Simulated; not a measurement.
# Al2BO3: a trial structure relaxed, part 3 of 3

The task: take a trial cell of Al2BO3 to zero force and stress.

DFT PBE, scalar-relativistic, plane waves, PAW. The steps go on from the part before.

## (6) Full relaxation

The end of the coarse run is made exact in the group found at a tolerance of 0.06 Å and reduced to its primitive cell.

The input, input.yaml:

```yaml
crystal:
  lattice:
    - [2.6289340263, 0.0, 0.0]
    - [-1.3144670131, 2.2767236516, 0.0]
    - [0.0, 0.0, 9.2496229759]
  atoms:
    - { symbol: Al, position: [0.6666666667, 0.3333333333, 0.1595778157] }
    - { symbol: Al, position: [0.3333333333, 0.6666666667, 0.8404221843] }
    - { symbol: B, position: [0.0, 0.0, 0.5] }
    - { symbol: O, position: [0.0, 0.0, 0.0] }
    - { symbol: O, position: [0.3333333333, 0.6666666667, 0.4071924336] }
    - { symbol: O, position: [0.6666666667, 0.3333333333, 0.5928075664] }
basis:
  ecutwfc: 420
kpoints:
  mp_grid: { grid: [18, 18, 4] }
hamiltonian:
  xc: pbe
scf:
  occupations: { method: gaussian, width: 0.1 }
output:
  forces: true
  stress: true
  eigenvalues: true
  write_density: true
  write_potential: true
  elf: true
  volumetric_format: npy
relax:
  adjacent_minimum: "off"
  f_tol: 0.01
  max_steps: 80
  cell: { stress_tol: 0.05 }
```

On the command line:

```sh
$ dft run input.yaml --threads 1 --pin off --max-ram 2048MiB --backend cpu --events-out ev --progress --plain --runs-dir out
```

The program printed:

```text
Warning: RAYON_NUM_THREADS=1 ignored (pool sized by the plan → 1); use --threads N
Engine: dft, aarch64-unknown-linux-gnu
Pseudopotentials: kind: paw
Pseudopotential: Al, paw, valence charge 3, recommended cutoff 420 eV (normal), Al.paw
Pseudopotential: B, paw, valence charge 3, recommended cutoff 420 eV (normal), B.paw
Pseudopotential: O, paw, valence charge 6, recommended cutoff 420 eV (normal), O.paw
Functional definition: PBE
  parameter kappa = 0.804
  parameter beta = 0.06672455060314922
  exchange = pbe_x(kappa = kappa, mu = beta*pi^2/3)
  correlation = pbe_c(beta = beta)
Crystal: 6 atoms, lattice volume = 55.362 Å³
Basis set: ecut = 420 eV, 1105 PW (Γ), exchange–correlation on 36×36×128 points (8 copies of the dense FFT grid, shifted against one another)
Bands: 20, of which v1, the nominal top of the filled ones, is band 14 counted from 1 (13 counted from 0)
Symmetry: 12 space group operations
Space group: P-3m1 (ITA 164), of the structure as read, at distance tolerance 3.8e-5 Å
k-points: 138 of 1296
Non-local potential: Al, projectors of the file, l = 0: 2, l = 1: 2, l = 2: 1
Non-local potential: B, projectors of the file, l = 0: 2, l = 1: 2, l = 2: 1
Non-local potential: O, projectors of the file, l = 0: 2, l = 1: 2, l = 2: 1
PAW form: soft (Blöchl's): semilocal exchange-correlation on the pseudo side does not see the compensation charge
PAW one-centre angular grid: Al, 110 points (default); XC on 64 Gauss nodes
PAW one-centre angular grid: B, 110 points (default); XC on 64 Gauss nodes
PAW one-centre angular grid: O, 110 points (default); XC on 64 Gauss nodes
Initial density: superposition of atomic densities (neutral atoms: chi_scale 0, normalization atom), corrected by the library's trained network
Initial wavefunctions: pseudopotential atomic-orbital guess
Functional: x = pbe(κ = 0.804, μ = 0.2195149727645171), c = pbe(β = 0.06672455060314922)
SCF iter   1: F=—  HF=-2931.247966 eV  |F-HF|=—  |Δ(HF+E_count)|=         —  Δρ=1.97e-2  dr2=7.02e-1  ethr=1.77e-3  ⟨swp⟩=5.6  Hψ=14738  notcnv=0
preconditioner: auto → none  [metal: Δε(μ)=0.002 eV  Ē_g=13.898 eV  σ=0.100 eV  W_gap=0.01  n_scr=6 (ndim 8)  ℏωp=25.9 eV  f_vac=0.000  D(μ)=3.37/eV (n_scr^D=38)  sad-step TF]
SCF iter   2: F=—  HF=-2931.231931 eV  |F-HF|=—  |Δ(HF+E_count)|=   1.60e-2  Δρ=1.47e-2  dr2=5.57e-1  ethr=1.77e-3  ⟨swp⟩=1.0  Hψ=3864  notcnv=0
SCF iter   3: F=—  HF=-2931.161524 eV  |F-HF|=—  |Δ(HF+E_count)|=   7.04e-2  Δρ=6.13e-3  dr2=1.01e-2  ethr=1.77e-3  ⟨swp⟩=2.0  Hψ=3500  notcnv=0  defer=6
SCF iter   4: F=—  HF=-2931.160067 eV  |F-HF|=—  |Δ(HF+E_count)|=   1.46e-3  Δρ=1.66e-3  dr2=1.98e-3  ethr=3.74e-5  ⟨swp⟩=2.6  Hψ=5517  notcnv=0  defer=178
SCF iter   5: F=—  HF=-2931.159379 eV  |F-HF|=—  |Δ(HF+E_count)|=   6.88e-4  Δρ=2.85e-4  dr2=4.17e-5  ethr=7.34e-6  ⟨swp⟩=2.0  Hψ=3990  notcnv=0  defer=178
SCF iter   6: F=—  HF=-2931.159244 eV  |F-HF|=—  |Δ(HF+E_count)|=   1.34e-4  Δρ=5.52e-5  dr2=1.38e-6  ethr=1.54e-7  ⟨swp⟩=2.3  Hψ=3943  notcnv=0  defer=177
SCF iter   7: F=-2931.159244 eV  HF=-2931.159244 eV  |F-HF|=4.86e-8  |Δ(HF+E_count)|=   2.05e-7  Δρ=9.85e-6  dr2=7.05e-8  ethr=3.70e-10  ⟨swp⟩=13.3  Hψ=20799  notcnv=0
SCF 1 converged in 7 iterations: F = -2931.159244 eV  dr2 = 7.05e-8
relax step   1: F+E_penalty+E_count = -2931.15924445 eV  Δ(F+E_penalty+E_count) = +0.000e0 eV  max|allowed force component| = 9.119e-2 eV/Å  Δτ_max = 0.0000 Å  P = +0.020 GPa  Ω = 55.362 Å³  (7 SCF iters, dr2 threshold 1.00e-7 eV, accepted)
Crystal: 6 atoms, lattice volume = 55.563 Å³
Initial density: handed on by an earlier stage of this run
Initial wavefunctions: those handed on with the density
iter 1 solved again at ethr=8.00e-7 eV; its pass at ethr=3.10e-3 eV (dr2=2.16e-4 eV) is discarded
SCF iter   1: F=—  HF=-2931.159140 eV  |F-HF|=—  |Δ(HF+E_count)|=         —  Δρ=7.18e-4  dr2=2.04e-4  ethr=8.00e-7  ⟨swp⟩=2.0  Hψ=16422  notcnv=0
preconditioner: auto → none  [metal: Δε(μ)=0.011 eV  Ē_g=13.753 eV  σ=0.100 eV  W_gap=0.06  n_scr=6 (ndim 8)  ℏωp=25.9 eV  f_vac=0.000  D(μ)=3.73/eV (n_scr^D=52)]
SCF iter   2: F=—  HF=-2931.158983 eV  |F-HF|=—  |Δ(HF+E_count)|=   1.57e-4  Δρ=3.02e-4  dr2=2.52e-5  ethr=7.57e-7  ⟨swp⟩=2.5  Hψ=4338  notcnv=0
SCF iter   3: F=—  HF=-2931.158983 eV  |F-HF|=—  |Δ(HF+E_count)|=   3.73e-7  Δρ=7.18e-5  dr2=2.52e-6  ethr=9.33e-8  ⟨swp⟩=1.3  Hψ=3159  notcnv=0
iter 4 did not close the SCF: its close was put off for the readings that it lacked (scf_convergence_deferred on its scf_iter line)
SCF iter   4: F=-2931.158983 eV  HF=-2931.158983 eV  |F-HF|=2.37e-8  |Δ(HF+E_count)|=   2.31e-7  Δρ=1.12e-5  dr2=4.17e-8  ethr=9.32e-9  ⟨swp⟩=2.7  Hψ=4679  notcnv=0
iter 5 did not close the SCF: its close was put off for the readings that it lacked (scf_convergence_deferred on its scf_iter line)
SCF iter   5: F=-2931.158983 eV  HF=-2931.158983 eV  |F-HF|=1.28e-9  |Δ(HF+E_count)|=   3.19e-8  Δρ=2.61e-6  dr2=4.40e-9  ethr=1.54e-10  ⟨swp⟩=2.8  Hψ=4420  notcnv=0
SCF iter   6: F=-2931.158983 eV  HF=-2931.158983 eV  |F-HF|=2.23e-10  |Δ(HF+E_count)|=   1.26e-9  Δρ=5.50e-7  dr2=2.91e-10  ethr=1.63e-11  ⟨swp⟩=4.7  Hψ=13796  notcnv=0
SCF 2 converged in 6 iterations: F = -2931.158983 eV  dr2 = 2.91e-10
relax step   2: F+E_penalty+E_count = -2931.15898328 eV  Δ(F+E_penalty+E_count) = +2.612e-4 eV  max|allowed force component| = 1.353e-2 eV/Å  Δτ_max = 0.0078 Å  P = -0.237 GPa  Ω = 55.563 Å³  energy of the carried Pulay correction = -9.020e-4 eV  (6 SCF iters, dr2 threshold 5.20e-7 eV, accepted)
Crystal: 6 atoms, lattice volume = 55.517 Å³
iter 1 solved again at ethr=2.97e-8 eV; its pass at ethr=3.10e-3 eV (dr2=8.01e-6 eV) is discarded
SCF iter   1: F=—  HF=-2931.159361 eV  |F-HF|=—  |Δ(HF+E_count)|=         —  Δρ=1.14e-4  dr2=7.46e-6  ethr=2.97e-8  ⟨swp⟩=2.0  Hψ=16066  notcnv=0
preconditioner: auto → none  [metal: Δε(μ)=0.011 eV  Ē_g=13.762 eV  σ=0.100 eV  W_gap=0.06  n_scr=6 (ndim 8)  ℏωp=25.9 eV  f_vac=0.000  D(μ)=3.72/eV (n_scr^D=52)]
SCF iter   2: F=—  HF=-2931.159238 eV  |F-HF|=—  |Δ(HF+E_count)|=   1.23e-4  Δρ=4.14e-5  dr2=4.87e-7  ethr=2.76e-8  ⟨swp⟩=2.8  Hψ=4951  notcnv=0
iter 3 did not close the SCF: its close was put off for the readings that it lacked (scf_convergence_deferred on its scf_iter line)
SCF iter   3: F=-2931.159238 eV  HF=-2931.159238 eV  |F-HF|=3.55e-9  |Δ(HF+E_count)|=   2.92e-8  Δρ=1.16e-5  dr2=3.98e-8  ethr=1.80e-9  ⟨swp⟩=2.1  Hψ=4630  notcnv=0
iter 4 did not close the SCF: its close was put off for the readings that it lacked (scf_convergence_deferred on its scf_iter line)
SCF iter   4: F=-2931.159238 eV  HF=-2931.159238 eV  |F-HF|=2.89e-10  |Δ(HF+E_count)|=   1.04e-8  Δρ=2.34e-6  dr2=1.94e-9  ethr=1.47e-10  ⟨swp⟩=2.9  Hψ=4864  notcnv=0
iter 5 did not close the SCF: its close was put off for the readings that it lacked (scf_convergence_deferred on its scf_iter line)
SCF iter   5: F=-2931.159238 eV  HF=-2931.159238 eV  |F-HF|=2.73e-12  |Δ(HF+E_count)|=   1.02e-9  Δρ=5.19e-7  dr2=7.52e-11  ethr=7.17e-12  ⟨swp⟩=2.7  Hψ=4777  notcnv=0
SCF iter   6: F=-2931.159238 eV  HF=-2931.159238 eV  |F-HF|=6.82e-12  |Δ(HF+E_count)|=  2.82e-11  Δρ=1.01e-7  dr2=1.00e-11  ethr=1.00e-12  ⟨swp⟩=4.2  Hψ=12465  notcnv=0
SCF 3 converged in 6 iterations: F = -2931.159238 eV  dr2 = 1.00e-11
relax step   3: F+E_penalty+E_count = -2931.15923828 eV  Δ(F+E_penalty+E_count) = -2.550e-4 eV  max|allowed force component| = 6.046e-3 eV/Å  Δτ_max = 0.0004 Å  P = -0.115 GPa  Ω = 55.517 Å³  energy of the carried Pulay correction = -6.926e-4 eV  (6 SCF iters, dr2 threshold 2.45e-7 eV, accepted)
Crystal: 6 atoms, lattice volume = 55.485 Å³
iter 1 solved again at ethr=3.54e-8 eV; its pass at ethr=3.10e-3 eV (dr2=9.57e-6 eV) is discarded
SCF iter   1: F=—  HF=-2931.159517 eV  |F-HF|=—  |Δ(HF+E_count)|=         —  Δρ=8.78e-5  dr2=9.99e-6  ethr=3.54e-8  ⟨swp⟩=1.9  Hψ=15330  notcnv=0
preconditioner: auto → none  [metal: Δε(μ)=0.011 eV  Ē_g=13.767 eV  σ=0.100 eV  W_gap=0.06  n_scr=6 (ndim 8)  ℏωp=25.9 eV  f_vac=0.000  D(μ)=3.73/eV (n_scr^D=52)]
SCF iter   2: F=—  HF=-2931.159395 eV  |F-HF|=—  |Δ(HF+E_count)|=   1.23e-4  Δρ=2.52e-5  dr2=5.96e-7  ethr=3.54e-8  ⟨swp⟩=1.0  Hψ=2760  notcnv=0
iter 3 did not close the SCF: its close was put off for the readings that it lacked (scf_convergence_deferred on its scf_iter line)
SCF iter   3: F=-2931.159395 eV  HF=-2931.159395 eV  |F-HF|=9.30e-9  |Δ(HF+E_count)|=   9.04e-8  Δρ=7.22e-6  dr2=2.04e-8  ethr=2.21e-9  ⟨swp⟩=2.3  Hψ=3993  notcnv=0
iter 4 did not close the SCF: its close was put off for the readings that it lacked (scf_convergence_deferred on its scf_iter line)
SCF iter   4: F=-2931.159395 eV  HF=-2931.159395 eV  |F-HF|=5.23e-10  |Δ(HF+E_count)|=   2.03e-9  Δρ=2.66e-6  dr2=2.22e-9  ethr=7.55e-11  ⟨swp⟩=2.3  Hψ=4294  notcnv=0
iter 5 did not close the SCF: its close was put off for the readings that it lacked (scf_convergence_deferred on its scf_iter line)
SCF iter   5: F=-2931.159395 eV  HF=-2931.159395 eV  |F-HF|=3.18e-12  |Δ(HF+E_count)|=  1.64e-10  Δρ=2.63e-7  dr2=3.42e-11  ethr=8.23e-12  ⟨swp⟩=2.7  Hψ=4733  notcnv=0
SCF iter   6: F=-2931.159395 eV  HF=-2931.159395 eV  |F-HF|=4.55e-13  |Δ(HF+E_count)|=  1.00e-11  Δρ=6.77e-8  dr2=1.66e-12  ethr=1.00e-12  ⟨swp⟩=4.6  Hψ=11453  notcnv=0
SCF 4 converged in 6 iterations: F = -2931.159395 eV  dr2 = 1.66e-12
relax step   4: F+E_penalty+E_count = -2931.15939480 eV  Δ(F+E_penalty+E_count) = -1.565e-4 eV  max|allowed force component| = 4.451e-3 eV/Å  Δτ_max = 0.0002 Å  P = -0.012 GPa  Ω = 55.485 Å³  energy of the carried Pulay correction = -5.496e-4 eV  (6 SCF iters, accepted)
Initial wavefunctions: pseudopotential atomic-orbital guess (no wavefunctions were taken with the density)
iter 1 solved again at ethr=4.04e-7 eV; its pass at ethr=3.10e-3 eV (dr2=1.09e-4 eV) is discarded
SCF iter   1: F=—  HF=-2931.159943 eV  |F-HF|=—  |Δ(HF+E_count)|=         —  Δρ=5.01e-5  dr2=5.13e-8  ethr=4.04e-7  ⟨swp⟩=3.0  Hψ=21541  notcnv=0
eigensolver tolerance schedule: the retry pair's looser diagonalisation over-reported the residual by 2124.54 of it (diagonalisation noise at 0.38 of the residual, at the tolerance the schedule requests for it); recorded, not acted on — ethr = c·dr2/N_el stays at c = 1.0e-1
preconditioner: auto → none  [metal: Δε(μ)=0.011 eV  Ē_g=13.767 eV  σ=0.100 eV  W_gap=0.06  n_scr=6 (ndim 8)  ℏωp=25.9 eV  f_vac=0.000  D(μ)=3.72/eV (n_scr^D=52)]
SCF iter   2: F=—  HF=-2931.159827 eV  |F-HF|=—  |Δ(HF+E_count)|=   1.16e-4  Δρ=2.50e-5  dr2=1.13e-8  ethr=1.90e-10  ⟨swp⟩=2.3  Hψ=4757  notcnv=0
SCF iter   3: F=—  HF=-2931.159829 eV  |F-HF|=—  |Δ(HF+E_count)|=   1.74e-6  Δρ=3.00e-6  dr2=7.04e-10  ethr=4.17e-11  ⟨swp⟩=2.8  Hψ=4821  notcnv=0
iter 4 did not close the SCF: its close was put off for the readings that it lacked (scf_convergence_deferred on its scf_iter line)
SCF iter   4: F=-2931.159829 eV  HF=-2931.159829 eV  |F-HF|=5.73e-11  |Δ(HF+E_count)|=   2.21e-8  Δρ=3.88e-7  dr2=4.82e-11  ethr=2.61e-12  ⟨swp⟩=2.6  Hψ=4605  notcnv=0
iter 5 did not close the SCF: its close was put off for the readings that it lacked (scf_convergence_deferred on its scf_iter line)
SCF iter   5: F=-2931.159829 eV  HF=-2931.159829 eV  |F-HF|=3.18e-12  |Δ(HF+E_count)|=  7.37e-11  Δρ=1.11e-7  dr2=6.01e-12  ethr=1.00e-12  ⟨swp⟩=1.0  Hψ=2760  notcnv=0
SCF iter   6: F=-2931.159829 eV  HF=-2931.159829 eV  |F-HF|=9.09e-13  |Δ(HF+E_count)|=  5.46e-12  Δρ=2.26e-8  dr2=1.60e-13  ethr=1.00e-12  ⟨swp⟩=4.0  Hψ=10714  notcnv=0
SCF 5 converged in 6 iterations: F = -2931.159829 eV  dr2 = 1.60e-13
relax step   5: F+E_penalty+E_count = -2931.15982865 eV  Δ(F+E_penalty+E_count) = -4.339e-4 eV  max|allowed force component| = 4.491e-3 eV/Å  Δτ_max = 0.0000 Å  P = +0.004 GPa  Ω = 55.485 Å³  stress off target by 3.78e-2 GPa  SCF on the basis re-selected at this cell (its energy is not comparable with the rows above)  (6 SCF iters)
basis re-selected at this cell: Δ(F+E_penalty+E_count) = -4.339e-4 eV, ΔP = +0.017 GPa vs the last step (what re-selecting the basis moved, of the pressure what is left beyond the Pulay correction that the steps carried, after the strain that the cell walked since its last selection, with what the two solves' SCF thresholds leave and, on support functions, any second-order correction that the steps lacked; it is no measure of the basis error at this ecutwfc). This SCF's stress stands 3.78e-2 GPa from its target on what of the cell is left free (relax.cell.stress_tol is 5.00e-2 GPa) and its largest allowed force component is 4.49e-3 eV/Å (relax.f_tol is 1.00e-2 eV/Å): within both
SCF converged after 6 iterations
Free energy (F): -2931.159829 eV
Harris-Foulkes:  -2931.159829 eV  (|F-HF|=9.09e-13)
Internal energy: -2931.141222 eV  (E = F + TS)
E sigma→0 (E₀):  -2931.150525 eV
Entropy (-TS):   -0.018606 eV (-3.101 meV/atom)
Fermi energy:    9.010880 eV
--- Per-component energies (eV) ---
  E_band       = 32.934691
  E_kinetic    = 620.964389
  E_local      = -1436.581892  (includes V_loc(G=0)·N_el)
  E_nonlocal   = 174.449776
  E_hartree    = 584.616216
  E_xc         = -333.224118
  E_vxc        = -379.272766  (∫ρ·V_xc dr)
  E_paw        = -1486.241882  (= ΣΔE_a)
  E_vpaw       = -115.864562  (= ΣTr[D̂ρ^β])
  E_aug_tail   = 0.007323  (compensation charges beyond the density's cutoff)
  E_ewald      = -1055.131035
  E_smearing   = -0.018606  (= −TS)
  E_closure    = 0.000000  (closes the sum)
  Σ components = -2931.159829   (vs F -2931.159829, Δ=0.00e0)
--- Forces (eV/Å), atoms counted from 1 ---
  atom   1  Al     0.00000000     0.00000000    -0.00109045
  atom   2  Al    -0.00000000    -0.00000000     0.00109045
  atom   3  B     -0.00000000     0.00000000     0.00000000
  atom   4  O      0.00000000     0.00000000     0.00000000
  atom   5  O     -0.00000000    -0.00000000     0.00449109
  atom   6  O      0.00000000     0.00000000    -0.00449109
  max |Σ_I F_I| component: 7.40e-17 eV/Å
--- Stress (GPa, compression-positive) ---
        0.025303      -0.000000       0.000000
       -0.000000       0.025303       0.000000
        0.000000       0.000000      -0.037759
  P = ⅓ Tr σ = 0.0043 GPa (0.043 kbar)
--- Band table (eV; the first three rows and the last of 138) ---
  k-point 0: bands = ["-12.4956", "-12.3658", "-9.0054", "-1.6600", "0.9808", "4.6619", "4.8433", "6.1388", "6.1388", "7.3309", "7.3309", "7.3684", "7.3684", "9.1666", "12.8319", "15.0455", "16.0609", "17.1192", "17.9166", "17.9166"]
  k-point 1: bands = ["-12.4873", "-12.3751", "-9.0026", "-1.7246", "1.3174", "3.4277", "6.1386", "6.1386", "6.1386", "7.3309", "7.3309", "7.3681", "7.3681", "8.6742", "13.1780", "15.0191", "15.5864", "17.5837", "17.9162", "17.9162"]
  k-point 2: bands = ["-12.4773", "-12.3860", "-8.9999", "-1.7835", "1.9749", "2.4713", "6.1387", "6.1387", "7.2503", "7.3311", "7.3311", "7.3681", "7.3681", "7.7844", "13.5912", "14.8860", "15.2488", "17.9160", "17.9160", "17.9958"]
  k-point 137: bands = ["-10.3453", "-8.7680", "-8.7680", "0.6396", "1.6140", "1.6140", "2.3166", "2.6571", "2.6571", "3.9762", "7.0437", "7.0437", "10.0395", "10.0395", "10.2591", "12.0577", "12.7202", "12.7202", "17.9154", "18.5021"]
--- Relaxed structure (4 steps of the walk, 4 accepted, 1 SCFs on fresh bases) ---
  F+E_penalty+E_count = -2931.15982865 eV   max|allowed force component| = 4.491e-3 eV/Å   (the final SCF, on the basis selected at the relaxed cell)
  cell:  # Å, volume = 55.4847 Å³
    - [2.6293786359974924, -2.8872331424430477e-11, 1.6827173367005294e-33]
    - [-1.314689317973742, 2.277108694956341, -8.030093009402739e-34]
    - [5.920460834678507e-33, 1.5580160091259255e-34, 9.266942312054004]
  atoms:
    - { symbol: Al, position: [0.6666666666666667, 0.3333333333333333, 0.15874028917597902] }
    - { symbol: Al, position: [0.33333333333333326, 0.6666666666666665, 0.8412597108240211] }
    - { symbol: B, position: [1.495590923590982e-34, -3.0547172538748706e-35, 0.5] }
    - { symbol: O, position: [1.7645971196959706e-35, 9.634108262841184e-35, 4.883992638179262e-22] }
    - { symbol: O, position: [0.33333333333333326, 0.6666666666666665, 0.40741233831917295] }
    - { symbol: O, position: [0.6666666666666667, 0.3333333333333333, 0.5925876616808271] }
```

Run time: 46 s. Hardware: 1 thread of Arm Neoverse V1, shared host; peak memory 0.41 GiB.

Relaxation path:

```csv
step,E - E(step 1) (eV/cell),largest force component (eV/Å),pressure (GPa),volume (Å³)
1,0.0000,0.0912,0.02,55.36
2,0.0003,0.0135,-0.24,55.56
3,0.0000,0.0060,-0.12,55.52
4,-0.0002,0.0045,-0.01,55.48
5,-0.0006,0.0045,0.00,55.48
```

Step 1 is the start. Step 5 repeats the geometry before it on a plane-wave basis chosen anew for that cell, so its energy need not be comparable with the rows above.

|  | before | after | change |
| --- | --- | --- | --- |
| a (Å) | 2.629 | 2.629 | 0.0 % |
| b (Å) | 2.629 | 2.629 | 0.0 % |
| c (Å) | 9.250 | 9.267 | +0.2 % |
| volume (Å³/atom) | 9.23 | 9.25 | +0.2 % |
| shortest distance (Å) | 1.744 | 1.744 | 0.0 % |
| space group (0.01 Å) | P-3m1 | P-3m1 | same |

Forces and stress were held to the start's 12 operations: a distortion of lower symmetry was not tested.

Density in a lattice plane of the grid's cell (edges 2.63 and 9.27 Å, at 0.000 of the third edge), which holds B and O.

Ten even steps from '0' (0.06 e/Å³) to '9' (7.71 e/Å³):
```
420002
000000
000000
000000
000000
000000
000000
000000
000000
000000
000000
000000
000000
000000
000000
000000
000000
000000
420002
950005
```
Columns run along the first of these edges and rows up along the second, over one cell in 6 and 20 even steps from the bottom left corner. Atoms in the plane (fractional): B at (0.00, 0.50), O at (0.00, 0.00).

ELF in the same plane.

Values, 12 rows by 6 columns:
```
0.64 0.56 0.32 0.16 0.32 0.56
0.47 0.56 0.62 0.58 0.62 0.56
0.34 0.37 0.41 0.44 0.41 0.37
0.03 0.07 0.28 0.44 0.28 0.07
0.27 0.39 0.60 0.68 0.60 0.39
0.01 0.20 0.27 0.13 0.27 0.20
0.27 0.39 0.60 0.68 0.60 0.39
0.03 0.07 0.28 0.44 0.28 0.07
0.34 0.37 0.41 0.44 0.41 0.37
0.47 0.56 0.62 0.58 0.62 0.56
0.64 0.56 0.32 0.16 0.32 0.56
0.23 0.76 0.61 0.07 0.61 0.76
```
Columns run along the first of these edges and rows up along the second, over one cell in 6 and 12 even steps from the bottom left corner. Atoms in the plane (fractional): B at (0.00, 0.50), O at (0.00, 0.00).

Both are smooth fields of the valence electrons: close to the nuclei they are not physical.

Maxima of ELF outside the ion cores: 0.85 beside O, off the lines to its neighbours, 0.6 Å from O; 0.85 on the O–B line, 0.6 Å from O; 0.84 between the atoms, 1.4 Å from Al.

## (7) Results

What follows sums up all 3 parts. Changes of volume or cell count from the first structure of part 1.

| quantity | value |
| --- | --- |
| symmetry at the end (tolerance 0.05 Å) | space group P-3m1 (No. 164) |
| conventional cell | a = 2.629 Å, b = 2.629 Å, c = 9.267 Å, α = 90.00°, β = 90.00°, γ = 120.00° |
| volume | 9.25 Å³/atom |
| energy over the elements (uncorrected; H, N, O, F and Cl as molecules) | -0.89 eV/atom |
| gap on the mesh | none (metal) |

What this shows: The space group P-3m1 (No. 164) is kept, and the volume per atom grows by 2.4 % from the first guess. A negative formation energy is needed for stability but isn't enough; other structures and compounds were not set against it here. No finished test with a distortion of lower symmetry is shown, so the end may be a saddle point. A spin-polarised run here lost its starting moments, which speaks against magnetism, though one start doesn't rule it out. Other magnetic orders were not searched.
